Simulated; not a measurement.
**Molecular dynamics of Na₇Te₄O₁₆**

Input:

```yaml
accuracy: low
crystal:
  lattice:
    - [5.706469, 0.0, 0.0]
    - [0.0, 12.127435, 0.0]
    - [0.0, 0.0, 5.200422]
  atoms:
    - { symbol: Na, position: [0.0, 0.6419525, 0.75] }
    - { symbol: Na, position: [0.5, 0.8580475, 0.25] }
    - { symbol: Na, position: [0.0, 0.3580475, 0.25] }
    - { symbol: Na, position: [0.5, 0.1419525, 0.75] }
    - { symbol: Na, position: [0.0, 0.2248096, 0.75] }
    - { symbol: Na, position: [0.5, 0.2751904, 0.25] }
    - { symbol: Na, position: [0.0, 0.7751904, 0.25] }
    - { symbol: Te, position: [0.0, 0.9282716, 0.75] }
    - { symbol: Te, position: [0.5, 0.5717284, 0.25] }
    - { symbol: Te, position: [0.0, 0.0717284, 0.25] }
    - { symbol: Te, position: [0.5, 0.4282716, 0.75] }
    - { symbol: O, position: [0.2969565, 0.6744313, 0.1111548] }
    - { symbol: O, position: [0.2030435, 0.8255687, 0.6111548] }
    - { symbol: O, position: [0.7969565, 0.8255687, 0.8888452] }
    - { symbol: O, position: [0.7030435, 0.6744313, 0.3888452] }
    - { symbol: O, position: [0.7030435, 0.3255687, 0.8888452] }
    - { symbol: O, position: [0.7969565, 0.1744313, 0.3888452] }
    - { symbol: O, position: [0.2030435, 0.1744313, 0.1111548] }
    - { symbol: O, position: [0.2969565, 0.3255687, 0.6111548] }
    - { symbol: O, position: [0.3202701, 0.4494567, 0.071833] }
    - { symbol: O, position: [0.1797299, 0.0505433, 0.571833] }
    - { symbol: O, position: [0.8202701, 0.0505433, 0.928167] }
    - { symbol: O, position: [0.6797299, 0.4494567, 0.428167] }
    - { symbol: O, position: [0.3202701, 0.5505433, 0.571833] }
    - { symbol: O, position: [0.1797299, 0.9494567, 0.071833] }
    - { symbol: O, position: [0.8202701, 0.9494567, 0.428167] }
    - { symbol: O, position: [0.6797299, 0.5505433, 0.928167] }
basis:
  ecutwfc: 420.0
kpoints:
  mp_grid: { grid: [2, 1, 2] }
hamiltonian:
  xc: pbe
scf:
  occupations: { method: fermi_dirac, width: 0.05 }
  lower_state_search: "off"
md:
  timestep: 1
  n_steps: 170
  ensemble: npt_langevin
  temperature: 1500.0
  initial_velocities: maxwell_boltzmann
  seed: 118117
  friction: 0.05
  pressure: 20.0
  fix_cell: [angles]
```

Command:

```bash
$ dft run input.yaml --threads 2 --pin off --max-ram 5120MiB --backend cpu --events-out ev --progress --plain --runs-dir out
```

It starts from an unrelaxed structure (largest force component 1.36 eV/Å).

Output, in part (step lines):

```
md step     0: t =     0.00 fs  T =  1444.4 K  F+E_penalty+E_count = -47398.09955959 eV  E_kin = 5.041140 eV  conserved = -47348.89354493 eV  P_inst = 7.1251 GPa  V = 359.8943 Å³  selection 1  (14 SCF iters)
md step     1: t =     1.00 fs  T =  1431.2 K  F+E_penalty+E_count = -47398.09165331 eV  E_kin = 4.994903 eV  conserved = -47348.89349044 eV  P_inst = 6.8084 GPa  V = 359.8193 Å³  selection 1  (13 SCF iters)
md step     2: t =     2.00 fs  T =  1292.4 K  F+E_penalty+E_count = -47398.05109991 eV  E_kin = 4.510355 eV  conserved = -47348.89340353 eV  P_inst = 6.3656 GPa  V = 359.5732 Å³  selection 1  (13 SCF iters)
md step     3: t =     3.00 fs  T =  1180.4 K  F+E_penalty+E_count = -47397.97356920 eV  E_kin = 4.119495 eV  conserved = -47348.89278296 eV  P_inst = 6.0703 GPa  V = 359.2249 Å³  selection 1  (13 SCF iters)
md step     4: t =     4.00 fs  T =  1172.8 K  F+E_penalty+E_count = -47397.86449160 eV  E_kin = 4.092959 eV  conserved = -47348.89229456 eV  P_inst = 5.9987 GPa  V = 358.8447 Å³  selection 1  (13 SCF iters)
md step     5: t =     5.00 fs  T =  1280.4 K  F+E_penalty+E_count = -47397.72718088 eV  E_kin = 4.468657 eV  conserved = -47348.89296777 eV  P_inst = 6.0775 GPa  V = 358.3233 Å³  selection 1  (10 SCF iters)
md step     6: t =     6.00 fs  T =  1450.4 K  F+E_penalty+E_count = -47397.54696266 eV  E_kin = 5.061926 eV  conserved = -47348.89446206 eV  P_inst = 6.2341 GPa  V = 357.6127 Å³  selection 1  (9 SCF iters)
md step     7: t =     7.00 fs  T =  1404.0 K  F+E_penalty+E_count = -47397.32823377 eV  E_kin = 4.899867 eV  conserved = -47348.89424324 eV  P_inst = 6.1710 GPa  V = 356.8089 Å³  selection 1  (11 SCF iters)
[... lines left out ...]
```

The steps, from the saved trajectory:

```json
{"time (fs)": "0.0", "T (K)": "1444", "potential energy less start (eV)": "0.000", "conserved less start (meV/atom)": "0.00", "P (GPa)": "7.1", "volume (Å³)": "359.9"}
{"time (fs)": "5.0", "T (K)": "1280", "potential energy less start (eV)": "0.372", "conserved less start (meV/atom)": "0.02", "P (GPa)": "6.1", "volume (Å³)": "358.3"}
{"time (fs)": "10.0", "T (K)": "1509", "potential energy less start (eV)": "1.555", "conserved less start (meV/atom)": "0.02", "P (GPa)": "6.6", "volume (Å³)": "353.3"}
{"time (fs)": "15.0", "T (K)": "1296", "potential energy less start (eV)": "2.989", "conserved less start (meV/atom)": "0.05", "P (GPa)": "8.4", "volume (Å³)": "344.6"}
{"time (fs)": "20.0", "T (K)": "1427", "potential energy less start (eV)": "4.015", "conserved less start (meV/atom)": "0.02", "P (GPa)": "10.8", "volume (Å³)": "336.4"}
{"time (fs)": "25.0", "T (K)": "1225", "potential energy less start (eV)": "4.342", "conserved less start (meV/atom)": "0.00", "P (GPa)": "12.5", "volume (Å³)": "329.2"}
{"time (fs)": "30.0", "T (K)": "1418", "potential energy less start (eV)": "4.677", "conserved less start (meV/atom)": "-0.14", "P (GPa)": "16.0", "volume (Å³)": "321.4"}
{"time (fs)": "35.0", "T (K)": "1530", "potential energy less start (eV)": "5.952", "conserved less start (meV/atom)": "-0.12", "P (GPa)": "20.4", "volume (Å³)": "314.7"}
{"time (fs)": "40.0", "T (K)": "1179", "potential energy less start (eV)": "7.575", "conserved less start (meV/atom)": "0.03", "P (GPa)": "23.8", "volume (Å³)": "308.9"}
{"time (fs)": "45.0", "T (K)": "1203", "potential energy less start (eV)": "8.370", "conserved less start (meV/atom)": "-0.05", "P (GPa)": "24.0", "volume (Å³)": "304.7"}
{"time (fs)": "50.0", "T (K)": "1696", "potential energy less start (eV)": "8.967", "conserved less start (meV/atom)": "-0.06", "P (GPa)": "23.6", "volume (Å³)": "302.1"}
{"time (fs)": "55.0", "T (K)": "1595", "potential energy less start (eV)": "8.933", "conserved less start (meV/atom)": "-0.10", "P (GPa)": "23.1", "volume (Å³)": "300.6"}
{"time (fs)": "60.0", "T (K)": "1511", "potential energy less start (eV)": "8.728", "conserved less start (meV/atom)": "-0.23", "P (GPa)": "23.9", "volume (Å³)": "300.3"}
{"time (fs)": "65.0", "T (K)": "1597", "potential energy less start (eV)": "9.071", "conserved less start (meV/atom)": "-0.19", "P (GPa)": "26.9", "volume (Å³)": "301.8"}
{"time (fs)": "70.0", "T (K)": "1317", "potential energy less start (eV)": "9.516", "conserved less start (meV/atom)": "0.01", "P (GPa)": "27.1", "volume (Å³)": "304.2"}
{"time (fs)": "75.0", "T (K)": "1380", "potential energy less start (eV)": "8.788", "conserved less start (meV/atom)": "-0.17", "P (GPa)": "23.8", "volume (Å³)": "306.6"}
{"time (fs)": "80.0", "T (K)": "1647", "potential energy less start (eV)": "8.288", "conserved less start (meV/atom)": "-0.25", "P (GPa)": "20.5", "volume (Å³)": "308.6"}
{"time (fs)": "85.0", "T (K)": "1172", "potential energy less start (eV)": "8.107", "conserved less start (meV/atom)": "-0.02", "P (GPa)": "17.4", "volume (Å³)": "310.7"}
{"time (fs)": "90.0", "T (K)": "1212", "potential energy less start (eV)": "8.050", "conserved less start (meV/atom)": "-0.03", "P (GPa)": "17.2", "volume (Å³)": "311.3"}
{"time (fs)": "95.0", "T (K)": "1477", "potential energy less start (eV)": "8.096", "conserved less start (meV/atom)": "-0.05", "P (GPa)": "18.7", "volume (Å³)": "312.2"}
{"time (fs)": "100.0", "T (K)": "1611", "potential energy less start (eV)": "8.428", "conserved less start (meV/atom)": "-0.04", "P (GPa)": "21.4", "volume (Å³)": "311.8"}
{"time (fs)": "105.0", "T (K)": "1614", "potential energy less start (eV)": "8.727", "conserved less start (meV/atom)": "-0.05", "P (GPa)": "24.5", "volume (Å³)": "310.6"}
{"time (fs)": "110.0", "T (K)": "1820", "potential energy less start (eV)": "9.262", "conserved less start (meV/atom)": "-0.08", "P (GPa)": "27.4", "volume (Å³)": "309.2"}
{"time (fs)": "115.0", "T (K)": "1920", "potential energy less start (eV)": "9.348", "conserved less start (meV/atom)": "-0.11", "P (GPa)": "27.9", "volume (Å³)": "307.3"}
{"time (fs)": "120.0", "T (K)": "1851", "potential energy less start (eV)": "9.286", "conserved less start (meV/atom)": "-0.25", "P (GPa)": "27.0", "volume (Å³)": "305.5"}
{"time (fs)": "125.0", "T (K)": "1712", "potential energy less start (eV)": "9.792", "conserved less start (meV/atom)": "-0.09", "P (GPa)": "27.4", "volume (Å³)": "303.2"}
{"time (fs)": "130.0", "T (K)": "2073", "potential energy less start (eV)": "9.618", "conserved less start (meV/atom)": "-0.15", "P (GPa)": "26.9", "volume (Å³)": "303.4"}
{"time (fs)": "135.0", "T (K)": "1823", "potential energy less start (eV)": "9.369", "conserved less start (meV/atom)": "-0.10", "P (GPa)": "23.4", "volume (Å³)": "305.6"}
{"time (fs)": "140.0", "T (K)": "1887", "potential energy less start (eV)": "9.121", "conserved less start (meV/atom)": "-0.15", "P (GPa)": "19.3", "volume (Å³)": "309.3"}
{"time (fs)": "145.0", "T (K)": "2141", "potential energy less start (eV)": "8.744", "conserved less start (meV/atom)": "-0.26", "P (GPa)": "19.1", "volume (Å³)": "311.9"}
{"time (fs)": "150.0", "T (K)": "1948", "potential energy less start (eV)": "8.740", "conserved less start (meV/atom)": "-0.19", "P (GPa)": "21.9", "volume (Å³)": "313.8"}
{"time (fs)": "155.0", "T (K)": "1521", "potential energy less start (eV)": "8.706", "conserved less start (meV/atom)": "-0.04", "P (GPa)": "23.2", "volume (Å³)": "315.3"}
{"time (fs)": "160.0", "T (K)": "1560", "potential energy less start (eV)": "8.183", "conserved less start (meV/atom)": "-0.15", "P (GPa)": "22.6", "volume (Å³)": "316.1"}
{"time (fs)": "165.0", "T (K)": "1537", "potential energy less start (eV)": "8.305", "conserved less start (meV/atom)": "-0.11", "P (GPa)": "21.6", "volume (Å³)": "317.2"}
{"time (fs)": "170.0", "T (K)": "1755", "potential energy less start (eV)": "8.152", "conserved less start (meV/atom)": "-0.07", "P (GPa)": "20.6", "volume (Å³)": "317.7"}
```

All steps were run. The conserved energy stayed within 0.27 meV per atom of its start (net change -0.073 meV per atom), so the integration is sound. The mean temperature of the second half is 14 % above the set value. A run of 0.17 ps of so small a system gives no equilibrium averages. Limits of this set-up: coarse k mesh, odd electron count without spin, low accuracy level. The cell's volume went from 360 to 318 Å³.

Mean squared displacements from the first frame to the last, about the centre of mass, the cell's change included: Na 0.18 Å², Te 0.18 Å², O 0.24 Å².

Last frame:

```xyz
27
Lattice="5.3291 0.0000 0.0000 0.0000 11.8251 0.0000 0.0000 0.0000 5.0407" Properties=species:S:1:pos:R:3
Na -0.242 7.672 4.076
Na 3.059 9.956 1.064
Na -0.286 4.740 1.282
Na 3.035 1.629 4.155
Na -0.004 2.731 4.090
Na 2.623 3.795 1.381
Na 0.102 9.170 1.581
Te 0.570 10.834 3.981
Te 2.467 7.073 1.353
Te 0.246 0.779 1.517
Te 2.743 5.063 3.942
O 1.506 8.209 0.150
O 1.830 9.736 3.123
O 4.695 9.723 4.787
O 3.451 8.047 2.508
O 4.223 4.145 4.623
O 4.307 1.970 2.387
O 1.334 2.033 0.796
O 1.560 3.676 3.416
O 1.536 5.271 0.323
O 1.328 0.593 3.091
O 4.761 0.627 4.864
O 3.516 5.486 2.435
O 1.064 6.301 2.339
O 1.546 11.105 0.607
O 4.659 11.184 2.441
O 3.750 6.421 4.972
```

The run took 21 min on 2 threads of Arm Neoverse V1 (shared host), peak memory 1 GiB.
